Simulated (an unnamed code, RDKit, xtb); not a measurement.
**C4H13NSi: ranking a sample of isomers**

A sample of isomers of C4H13NSi is drawn. Aim: find which of them has the lowest free energy at 298.15 K, then its properties. The sample is small against all isomers, and the most stable one of this formula need not be in it.

The funnel: GFN2-xTB relaxations, single points with a density functional, relaxations at B3LYP/def2-SVP, harmonic vibrations (at GFN2-xTB), and a last energy at a higher level. All values are calculated.

### Step 1. Candidates

Isomers were taken from a list of plausible structures; this is a sample, not all of them. That gives 14 candidates.

```csv
label,SMILES,spin
c140,CCCCN[SiH3],singlet
c153,CC[SiH2]CCN,singlet
c202,CC(C)C[SiH2]N,singlet
c270,C[SiH2]NC(C)C,singlet
c345,CC[Si@H](C)NC,singlet
c354,C[SiH](C)CCN,singlet
c365,CC(C)(C)N[SiH3],singlet
c488,CC[C@H](C)[SiH2]N,singlet
c625,CC(C)NC[SiH3],singlet
c672,C[SiH2]CCCN,singlet
c779,CC[SiH2]N(C)C,singlet
c791,CNC(C)(C)[SiH3],singlet
c926,CCNCC[SiH3],singlet
c987,CCC[SiH2]NC,singlet
```

Candidates are built by distance geometry, with a force field where one applies, in up to four conformers (letters a to d).

### Step 2. Search with GFN2-xTB

All 51 starts are relaxed the same way. One of them, c926d (taken from a list of plausible isomers, embedded by distance geometry and MMFF94), in full:

Input file start.xyz:

```xyz
19
c926d
C     -0.126009     3.063845    -0.819245
C     -0.059441     1.927797     0.209160
C     -0.242272    -0.493403     0.377359
C      1.076638    -0.835829     1.111722
N     -0.150010     0.666031    -0.500034
Si     2.489014    -1.419158     0.017739
H     -0.116911     4.039462    -0.290246
H      0.654944     2.986502    -1.509626
H     -1.096856     3.036008    -1.361397
H      0.818027     2.000075     0.729980
H     -0.908451     2.030295     0.924117
H     -1.055095     0.653170    -1.082058
H     -1.027727    -0.360894     1.175539
H     -0.585295    -1.354411    -0.166229
H      0.903029    -1.637057     1.843973
H      1.456711     0.004930     1.679827
H      2.067152    -2.630749    -0.769848
H      2.986630    -0.376627    -0.893018
H      3.594051    -1.877241     0.874818
```

Command:

```
$ xtb start.xyz --gfn 2 --opt
```

The log of the run (excerpt; [...] marks lines left out):

```text
* xtb version 6.7.1
[...]
          :  # basis functions                  43          :
[...]
          :  # electrons                        38          :
[...]
          :  Hamiltonian                  GFN2-xTB          :
[...]
          :  net charge                          0          :
          :  unpaired electrons                  0          :
[...]
   *** convergence criteria satisfied after 11 iterations ***
[...]
   *** GEOMETRY OPTIMIZATION CONVERGED AFTER 31 ITERATIONS ***
[...]
   *** convergence criteria satisfied after 3 iterations ***
[...]
         ::                     SUMMARY                     ::
         :::::::::::::::::::::::::::::::::::::::::::::::::::::
         :: total energy             -19.833207525991 Eh    ::
         :: gradient norm              0.000246134479 Eh/a0 ::
         :: HOMO-LUMO gap              5.488500980259 eV    ::
         ::.................................................::
         :: SCC energy               -20.089135044565 Eh    ::
         :: -> isotropic ES            0.019857918879 Eh    ::
         :: -> anisotropic ES          0.008713204204 Eh    ::
         :: -> anisotropic XC          0.013769884343 Eh    ::
         :: -> dispersion             -0.012896099744 Eh    ::
         :: repulsion energy           0.255927518574 Eh    ::
         :: add. restraining           0.000000000000 Eh    ::
         :: total charge              -0.000000000000 e     ::
         :::::::::::::::::::::::::::::::::::::::::::::::::::::
[...]
        19        2.0000           -0.3596435              -9.7864 (HOMO)
        20                         -0.1579448              -4.2979 (LUMO)
[...]
     #   Z          covCN         q      C6AA      α(0)
     1   6 C        3.753    -0.110    22.663     6.788
     2   6 C        3.739     0.022    20.279     6.426
     3   6 C        3.782     0.021    20.247     6.410
     4   6 C        3.704    -0.158    23.724     6.964
     5   7 N        2.708    -0.250    26.491     7.644
     6  14 Si       3.695     0.444    98.598    19.019
     7   1 H        0.925     0.040     2.449     2.447
     8   1 H        0.925     0.049     2.331     2.388
     9   1 H        0.925     0.036     2.508     2.477
    10   1 H        0.924     0.036     2.504     2.474
    11   1 H        0.922     0.005     2.977     2.698
    12   1 H        0.860     0.135     1.507     1.923
    13   1 H        0.923    -0.004     3.125     2.765
    14   1 H        0.924     0.016     2.796     2.615
[...]
     #   Z sym  total        # sym  WBO       # sym  WBO       # sym  WBO
 ---------------------------------------------------------------------------
     1   6 C    3.996 --     2 C    1.018     9 H    0.987     7 H    0.986
                             8 H    0.986
     2   6 C    3.987 --     1 C    1.018     5 N    1.014    10 H    0.974
                            11 H    0.966
     3   6 C    3.984 --     4 C    1.028     5 N    1.010    14 H    0.983
                            13 H    0.966
     4   6 C    3.970 --     3 C    1.028    16 H    0.991    15 H    0.990
                             6 Si   0.856
     5   7 N    3.156 --     2 C    1.014     3 C    1.010    12 H    0.958
                             6 Si   0.104
     6  14 Si   3.639 --    17 H    0.899    19 H    0.898    18 H    0.897
                             4 C    0.856     5 N    0.104
     7   1 H    0.998 --     1 C    0.986
[...]
molecular dipole:
                 x           y           z       tot (Debye)
 q only:        0.033       0.209      -0.313
   full:       -0.703       0.332       0.059       1.981
molecular quadrupole (traceless):
[...]
          | TOTAL ENERGY              -19.833207525991 Eh   |
          | GRADIENT NORM               0.000246134479 Eh/α |
          | HOMO-LUMO GAP               5.488500980259 eV   |
           -------------------------------------------------
[...]
```

### Step 3. The minima found

51 of the 51 relaxations converged. 51 distinct structures remain, the lowest 22 here:

```csv
label,start,SMILES after,spin,energy (kcal/mol)
c365a,drawn,CC(C)(C)N[SiH3],singlet,0.0
c140b,drawn,CCCCN[SiH3],singlet,4.8
c140d,drawn,CCCCN[SiH3],singlet,4.8
c140a,drawn,CCCCN[SiH3],singlet,5.6
c140c,drawn,CCCCN[SiH3],singlet,6.5
c270a,drawn,C[SiH2]NC(C)C,singlet,7.8
c270c,drawn,C[SiH2]NC(C)C,singlet,8.7
c270d,drawn,C[SiH2]NC(C)C,singlet,9.5
c270b,drawn,C[SiH2]NC(C)C,singlet,10.4
c202a,drawn,CC(C)C[SiH2]N,singlet,11.3
c202b,drawn,CC(C)C[SiH2]N,singlet,11.6
c202c,drawn,CC(C)C[SiH2]N,singlet,11.7
c202d,drawn,CC(C)C[SiH2]N,singlet,12.7
c779b,drawn,CC[SiH2]N(C)C,singlet,12.9
c779a,drawn,CC[SiH2]N(C)C,singlet,13.3
c488b,drawn,CC[C@H](C)[SiH2]N,singlet,13.4
c488a,drawn,CC[C@H](C)[SiH2]N,singlet,13.4
c488d,drawn,CC[C@H](C)[SiH2]N,singlet,13.5
c488c,drawn,CC[C@H](C)[SiH2]N,singlet,13.6
c987c,drawn,CCC[SiH2]NC,singlet,14.6
c779c,drawn,CC[SiH2]N(C)C,singlet,14.6
c987a,drawn,CCC[SiH2]NC,singlet,14.7
```

### Step 4. Single points on the low minima

A choice of the minima (the low ones first, few conformers of a pattern, up to a cap) and the lowest that fell apart get a single point at r2SCAN-D4/def2-SVP on the tight-binding geometry, and one at HF/STO-3G for comparison. The lowest singlets are also tried as triplets at the same geometry (label ending in t). Within 30 kcal/mol but not screened, among others: c140a, c140c, c270d, c270b, c202c, c202d, c488d, c488c, c779c, c779d and 10 more. The first, c365a:

Input file input.yaml:

```yaml
crystal:
  periodic: [false, false, false]
  atoms:
    - {symbol: C, position_ang: [-1.468813, -0.343880, 2.241420]}
    - {symbol: C, position_ang: [-0.488044, 0.240552, 1.216983]}
    - {symbol: C, position_ang: [0.648065, 0.948685, 1.950160]}
    - {symbol: C, position_ang: [-1.223499, 1.243500, 0.316068]}
    - {symbol: "N", position_ang: [0.046133, -0.854966, 0.427590]}
    - {symbol: Si, position_ang: [1.514219, -0.890060, -0.459388]}
    - {symbol: H, position_ang: [-1.871812, 0.440808, 2.876713]}
    - {symbol: H, position_ang: [-0.960198, -1.074259, 2.865989]}
    - {symbol: H, position_ang: [-2.297372, -0.838513, 1.737677]}
    - {symbol: H, position_ang: [1.322486, 1.420317, 1.240764]}
    - {symbol: H, position_ang: [0.247683, 1.713244, 2.611621]}
    - {symbol: H, position_ang: [1.211949, 0.232195, 2.540950]}
    - {symbol: H, position_ang: [-2.042111, 0.753264, -0.207659]}
    - {symbol: H, position_ang: [-1.629767, 2.062662, 0.904347]}
    - {symbol: H, position_ang: [-0.536762, 1.648888, -0.423127]}
    - {symbol: H, position_ang: [-0.705485, -1.421327, 0.062317]}
    - {symbol: H, position_ang: [1.689544, 0.205952, -1.429388]}
    - {symbol: H, position_ang: [2.641133, -0.848618, 0.475464]}
    - {symbol: H, position_ang: [1.457208, -2.164473, -1.173709]}
basis:
  gaussian:
    orbitals: def2-SVP
total_charge: 0
hamiltonian:
  xc: r2scan
  dispersion: d4
scf:
  lower_state_search: off
```

Command:

```
$ dft run input.yaml --threads 4 --pin off --max-ram 7830MiB --events-out events.jsonl --progress --plain --runs-dir runs
```

The log of the run (excerpt; [...] marks lines left out):

```text
Warning: RAYON_NUM_THREADS=4 ignored (pool sized by the plan → 4); use --threads N
Functional definition: r2SCAN
  name "r2SCAN"
[...]
1754 factors; their error is unknown
[...]
mean field -13717.15029265 eV, -504.0959754364 hartree, gradient 7.8e-6 eV, S^2 0.000000; 0 other end points of the search recorded, 0 dependent functions left out
reference -13717.15030483 eV, -504.0959758840 hartree; 29, 29 occupied and 124, 124 virtual orbitals, 1754 factors
Total energy: -13717.27353491 eV, -504.1005045060 hartree
Checks for a lower state left out: stability, starts, cluster_reference, orbital_swaps, neighbouring_geometries, increment
```

Run time: 0.7 s. Hardware: 4 threads of AMD EPYC 9R45 (Zen 5), shared host; peak memory 0.22 GiB.

Relative energies in kcal/mol, each column from its lowest structure that stays in one piece:

```csv
label,SMILES,spin,GFN2-xTB,HF/STO-3G,r2SCAN-D4/def2-SVP
c345a,CC[Si@H](C)NC,singlet,20.3,0.1,0.0
c345b,CC[Si@H](C)NC,singlet,20.3,0.0,0.1
c202b,CC(C)C[SiH2]N,singlet,11.6,8.2,1.3
c202a,CC(C)C[SiH2]N,singlet,11.3,8.7,2.0
c270c,C[SiH2]NC(C)C,singlet,8.7,5.7,3.0
c270a,C[SiH2]NC(C)C,singlet,7.8,6.1,3.0
c488a,CC[C@H](C)[SiH2]N,singlet,13.4,10.9,3.5
c488b,CC[C@H](C)[SiH2]N,singlet,13.4,10.9,3.8
c987a,CCC[SiH2]NC,singlet,14.7,10.5,9.9
c365a,CC(C)(C)N[SiH3],singlet,0.0,16.9,10.6
c987c,CCC[SiH2]NC,singlet,14.6,11.7,11.5
c779a,CC[SiH2]N(C)C,singlet,13.3,13.1,15.1
c140d,CCCCN[SiH3],singlet,4.8,17.7,15.3
c140b,CCCCN[SiH3],singlet,4.8,17.1,15.7
c779b,CC[SiH2]N(C)C,singlet,12.9,13.3,16.1
c625b,CC(C)NC[SiH3],singlet,28.5,26.6,31.1
c345at,CC[Si@H](C)NC,triplet,–,–,137.5
c202bt,CC(C)C[SiH2]N,triplet,–,–,144.0
```

Measured from c345a, GFN2-xTB misplaces c140b by 31 kcal/mol against r2SCAN-D4/def2-SVP, so minima dropped on its energies alone could hide the lowest isomer.

### Step 5. Third filter: density-functional geometries

6 candidates are relaxed at B3LYP/def2-SVP (chosen among the lowest in one piece, one conformer a pattern). The first, c345a:

Input file input.yaml:

```yaml
crystal:
  periodic: [false, false, false]
  atoms:
    - {symbol: C, position_ang: [-2.805915, 1.176553, 1.582979]}
    - {symbol: C, position_ang: [-2.295348, -0.175808, 2.069132]}
    - {symbol: C, position_ang: [0.006155, 1.076061, 3.827629]}
    - {symbol: C, position_ang: [0.301660, -0.291740, -0.220548]}
    - {symbol: N, position_ang: [0.420691, 0.334426, 1.075779]}
    - {symbol: Si, position_ang: [-0.433019, -0.184593, 2.481174]}
    - {symbol: H, position_ang: [-2.253653, 1.499021, 0.703806]}
    - {symbol: H, position_ang: [-3.863095, 1.124757, 1.324125]}
    - {symbol: H, position_ang: [-2.682757, 1.930543, 2.356595]}
    - {symbol: H, position_ang: [-2.506818, -0.929883, 1.309340]}
    - {symbol: H, position_ang: [-2.863300, -0.473325, 2.951701]}
    - {symbol: H, position_ang: [-0.093888, -1.545461, 2.958946]}
    - {symbol: H, position_ang: [1.045872, 0.988781, 4.124654]}
    - {symbol: H, position_ang: [-0.157278, 2.095310, 3.493497]}
    - {symbol: H, position_ang: [-0.599249, 0.916223, 4.712885]}
    - {symbol: H, position_ang: [1.347723, 0.709745, 1.215642]}
    - {symbol: H, position_ang: [0.955800, -1.164272, -0.329352]}
    - {symbol: H, position_ang: [0.549378, 0.424126, -1.007376]}
    - {symbol: H, position_ang: [-0.724917, -0.619363, -0.360480]}
basis:
  gaussian:
    orbitals: def2-SVP
hamiltonian:
  xc: {name: B3LYP}
scf:
  lower_state_search: off
relax:
  f_tol: 0.006
```

Command:

```
$ dft run input.yaml --threads 4 --pin off --max-ram 7830MiB --events-out events.jsonl --progress --plain --runs-dir runs
```

The log of the run (excerpt; [...] marks lines left out):

```text
Warning: RAYON_NUM_THREADS=4 ignored (pool sized by the plan → 4); use --threads N
[...]
Functional definition: B3LYP
  name "B3LYP"
[...]
1708 factors; integrals over basis functions are off by at most 4.6e-4 eV
[...]
mean field -13722.74413186 eV, -504.3015452360 hartree, gradient 1.7e-6 eV, S^2 0.000000; 0 other end points of the search recorded, 0 dependent functions left out
[...]
reference -13722.74441731 eV, -504.3015557259 hartree; 29, 29 occupied and 124, 124 virtual orbitals, 1708 factors
relax step   1: F+E_penalty+E_count = -13722.74413186 eV  Δ(F+E_penalty+E_count) = +0.000e0 eV  max|allowed force component| = 6.018e-1 eV/Å  Δτ_max = 0.0000 Å  (15 SCF iters, accepted)
[...]
relax step   3: F+E_penalty+E_count = -13722.84436478 eV  Δ(F+E_penalty+E_count) = -9.317e-3 eV  max|allowed force component| = 1.471e-1 eV/Å  Δτ_max = 0.0369 Å  (19 SCF iters, accepted)
[...]
Atom 10 at    -2.845148    -0.487793     2.983969 Å, force     0.000419    -0.000437    -0.000364 eV/Å
Atom 11 at    -0.149183    -1.544241     2.913825 Å, force    -0.000995     0.000711     0.001078 eV/Å
Atom 12 at     1.083924     0.995023     4.050881 Å, force    -0.000843    -0.000118     0.000367 eV/Å
Atom 13 at    -0.224406     2.096330     3.545012 Å, force    -0.000194     0.000286     0.000304 eV/Å
Atom 14 at    -0.539670     0.819386     4.749644 Å, force    -0.000229     0.000962     0.001365 eV/Å
Atom 15 at     1.300817     0.824751     1.197068 Å, force     0.000706     0.000970     0.001013 eV/Å
Atom 16 at     1.130268    -1.225004    -0.305029 Å, force     0.001213    -0.001474    -0.000910 eV/Å
Atom 17 at     0.659201     0.311270    -1.079603 Å, force    -0.000288    -0.000659    -0.001585 eV/Å
Atom 18 at    -0.582592    -0.777762    -0.448622 Å, force     0.000348    -0.000432    -0.000293 eV/Å
Dipole moment:     0.103295     0.091727    -0.069021 e Å
Checks for a lower state left out: stability, starts, cluster_reference, orbital_swaps, neighbouring_geometries, increment
```

Wall time 9 s (4 threads of AMD EPYC 9R45 (Zen 5), shared host); peak memory 0.42 GiB.

Energy change by step (eV): 0.0000, -0.0909, -0.1002, -0.1015, -0.1024, -0.1027, -0.1029, -0.1029, -0.1030.

After the run. Some bond lengths: C1–C2 1.535 Å, C4–N5 1.452 Å, C2–Si6 1.895 Å, C3–Si6 1.886 Å, N5–Si6 1.747 Å, C1–H7 1.102 Å, C1–H8 1.103 Å, C1–H9 1.103 Å, C2–H10 1.106 Å, C2–H11 1.106 Å, Si6–H12 1.506 Å, C3–H13 1.103 Å, C3–H14 1.102 Å, C3–H15 1.102 Å, N5–H16 1.016 Å, C4–H17 1.110 Å. Some angles: C1–C2–Si6 115.5°, C4–N5–Si6 125.5°, C2–Si6–C3 112.4°, C2–Si6–N5 110.1°, C3–Si6–N5 106.8°, C1–C2–H10 110.1°, C1–C2–H11 110.6°, Si6–C2–H10 107.9°, Si6–C2–H11 107.2°, C2–C1–H7 111.3°.

### Step 6. After refinement

```
label     spin  r2SCAN-D4/def2-SVP (kcal/mol)  B3LYP/def2-SVP, relaxed (kcal/mol)   time
c345a  singlet                            0.0                                 0.0    9 s
c202b  singlet                            1.3                                 1.6   14 s
c270c  singlet                            3.0                                 2.3   16 s
c488a  singlet                            3.5                                 4.3   11 s
c987a  singlet                            9.9                                 8.3   13 s
c365a  singlet                           10.6                                11.4  9.6 s
```

c345a: Some bond lengths: C1–C2 1.535 Å, C4–N5 1.452 Å, C2–Si6 1.895 Å, C3–Si6 1.886 Å, N5–Si6 1.747 Å, C1–H7 1.102 Å, C1–H8 1.103 Å, C1–H9 1.103 Å, C2–H10 1.106 Å, C2–H11 1.106 Å, Si6–H12 1.506 Å, C3–H13 1.103 Å, C3–H14 1.102 Å, C3–H15 1.102 Å, N5–H16 1.016 Å, C4–H17 1.110 Å. Some angles: C1–C2–Si6 115.5°, C4–N5–Si6 125.5°, C2–Si6–C3 112.4°, C2–Si6–N5 110.1°, C3–Si6–N5 106.8°, C1–C2–H10 110.1°, C1–C2–H11 110.6°, Si6–C2–H10 107.9°, Si6–C2–H11 107.2°, C2–C1–H7 111.3°.

c202b: Some bond lengths: C1–C2 1.535 Å, C2–C3 1.535 Å, C2–C4 1.546 Å, C4–Si6 1.892 Å, N5–Si6 1.746 Å, C1–H7 1.103 Å, C1–H8 1.104 Å, C1–H9 1.102 Å, C2–H10 1.107 Å, C3–H11 1.102 Å, C3–H12 1.105 Å, C3–H13 1.100 Å, C4–H14 1.108 Å, C4–H15 1.107 Å, Si6–H16 1.495 Å, Si6–H17 1.503 Å. Some angles: C1–C2–C3 110.8°, C1–C2–C4 111.0°, C3–C2–C4 112.1°, C2–C4–Si6 118.7°, C4–Si6–N5 112.3°, C1–C2–H10 107.3°, C3–C2–H10 107.6°, C4–C2–H10 107.8°, C2–C1–H7 111.4°, C2–C1–H8 110.9°.

c270c: Some bond lengths: C2–C3 1.535 Å, C2–C4 1.537 Å, C2–N5 1.460 Å, C1–Si6 1.889 Å, N5–Si6 1.737 Å, C1–H7 1.102 Å, C1–H8 1.103 Å, C1–H9 1.104 Å, Si6–H10 1.494 Å, Si6–H11 1.498 Å, N5–H12 1.016 Å, C2–H13 1.106 Å, C3–H14 1.102 Å, C3–H15 1.104 Å, C3–H16 1.101 Å, C4–H17 1.103 Å. Some angles: C3–C2–C4 111.4°, C3–C2–N5 111.0°, C4–C2–N5 112.2°, C2–N5–Si6 127.5°, C1–Si6–N5 115.5°, C2–C3–H14 111.6°, C2–C3–H15 110.5°, C2–C3–H16 110.7°, C3–C2–H13 107.5°, C4–C2–H13 107.6°.

c488a: Some bond lengths: C1–C2 1.531 Å, C2–C3 1.544 Å, C3–C4 1.539 Å, C3–Si6 1.905 Å, N5–Si6 1.745 Å, C1–H7 1.102 Å, C1–H8 1.103 Å, C1–H9 1.103 Å, C2–H10 1.106 Å, C2–H11 1.106 Å, C3–H12 1.108 Å, C4–H13 1.104 Å, C4–H14 1.102 Å, C4–H15 1.103 Å, Si6–H16 1.502 Å, Si6–H17 1.494 Å. Some angles: C1–C2–C3 115.6°, C2–C3–C4 110.8°, C2–C3–Si6 114.0°, C4–C3–Si6 110.2°, C3–Si6–N5 109.8°, C1–C2–H10 109.7°, C1–C2–H11 108.7°, C3–C2–H10 109.0°, C3–C2–H11 108.2°, C2–C1–H7 111.1°.

### Step 7. Harmonic analysis of the finalists

The lowest few in one piece go on as finalists (c365a drops out). In this search the thermal terms come from GFN2-xTB at its own nearest minimum. The first, c345a:

Input file start.xyz:

```xyz
19
c345a
C     -2.895146     1.236527     1.641575
C     -2.326520    -0.121211     2.078381
C      0.006864     1.055018     3.821736
C      0.422236    -0.372622    -0.245247
N      0.433054     0.323278     1.029012
Si    -0.468334    -0.148023     2.449007
H     -2.378582     1.617293     0.745814
H     -3.970990     1.176078     1.406780
H     -2.776954     1.998668     2.429899
H     -2.530797    -0.885866     1.306028
H     -2.845148    -0.487793     2.983969
H     -0.149183    -1.544241     2.913825
H      1.083924     0.995023     4.050881
H     -0.224406     2.096330     3.545012
H     -0.539670     0.819386     4.749644
H      1.300817     0.824751     1.197068
H      1.130268    -1.225004    -0.305029
H      0.659201     0.311270    -1.079603
H     -0.582592    -0.777762    -0.448622
```

Command:

```
$ xtb start.xyz --gfn 2 --ohess tight
```

The log of the run (excerpt; [...] marks lines left out):

```text
* xtb version 6.7.1
[...]
          :  # basis functions                  43          :
[...]
          :  # electrons                        38          :
[...]
          :  Hamiltonian                  GFN2-xTB          :
[...]
          :  net charge                          0          :
          :  unpaired electrons                  0          :
[...]
   *** convergence criteria satisfied after 13 iterations ***
[...]
   *** GEOMETRY OPTIMIZATION CONVERGED AFTER 17 ITERATIONS ***
[...]
   *** convergence criteria satisfied after 3 iterations ***
[...]
         ::                     SUMMARY                     ::
         :::::::::::::::::::::::::::::::::::::::::::::::::::::
         :: total energy             -19.846720281178 Eh    ::
         :: gradient norm              0.000134561189 Eh/a0 ::
         :: HOMO-LUMO gap              6.048197859648 eV    ::
         ::.................................................::
         :: SCC energy               -20.126421806976 Eh    ::
         :: -> isotropic ES            0.026516719447 Eh    ::
         :: -> anisotropic ES          0.009293259796 Eh    ::
         :: -> anisotropic XC          0.009484596163 Eh    ::
         :: -> dispersion             -0.012109991597 Eh    ::
         :: repulsion energy           0.279701525798 Eh    ::
         :: add. restraining           0.000000000000 Eh    ::
         :: total charge               0.000000000000 e     ::
         :::::::::::::::::::::::::::::::::::::::::::::::::::::
[...]
        19        2.0000           -0.3630773              -9.8798 (HOMO)
        20                         -0.1408097              -3.8316 (LUMO)
[...]
molecular dipole:
                 x           y           z       tot (Debye)
 q only:        0.361      -0.146      -0.213
   full:        0.311      -0.016      -0.214       0.960
molecular quadrupole (traceless):
[...]
          | TOTAL ENERGY              -19.846720281182 Eh   |
          | TOTAL ENTHALPY            -19.671741186592 Eh   |
          | TOTAL FREE ENERGY         -19.717707342397 Eh   |
          | GRADIENT NORM               0.000134445543 Eh/α |
[...]
```

### Step 8. Thermal terms of the finalists

As xtb prints them, at 298.15 K, with its own treatment of low modes:

```
label             SMILES     spin  lowest mode (cm⁻¹)  zero-point (kcal/mol)  G − E (kcal/mol)
c345a      CC[Si@H](C)NC  singlet                  52                  102.8              81.0
c202b      CC(C)C[SiH2]N  singlet                  37                  102.0              81.0
c270c      C[SiH2]NC(C)C  singlet                  26                  101.5              80.0
c488a  CC[C@H](C)[SiH2]N  singlet                  51                  102.2              81.2
c987a        CCC[SiH2]NC  singlet                  62                  102.2              80.7
```

[end of part 1 of 2]
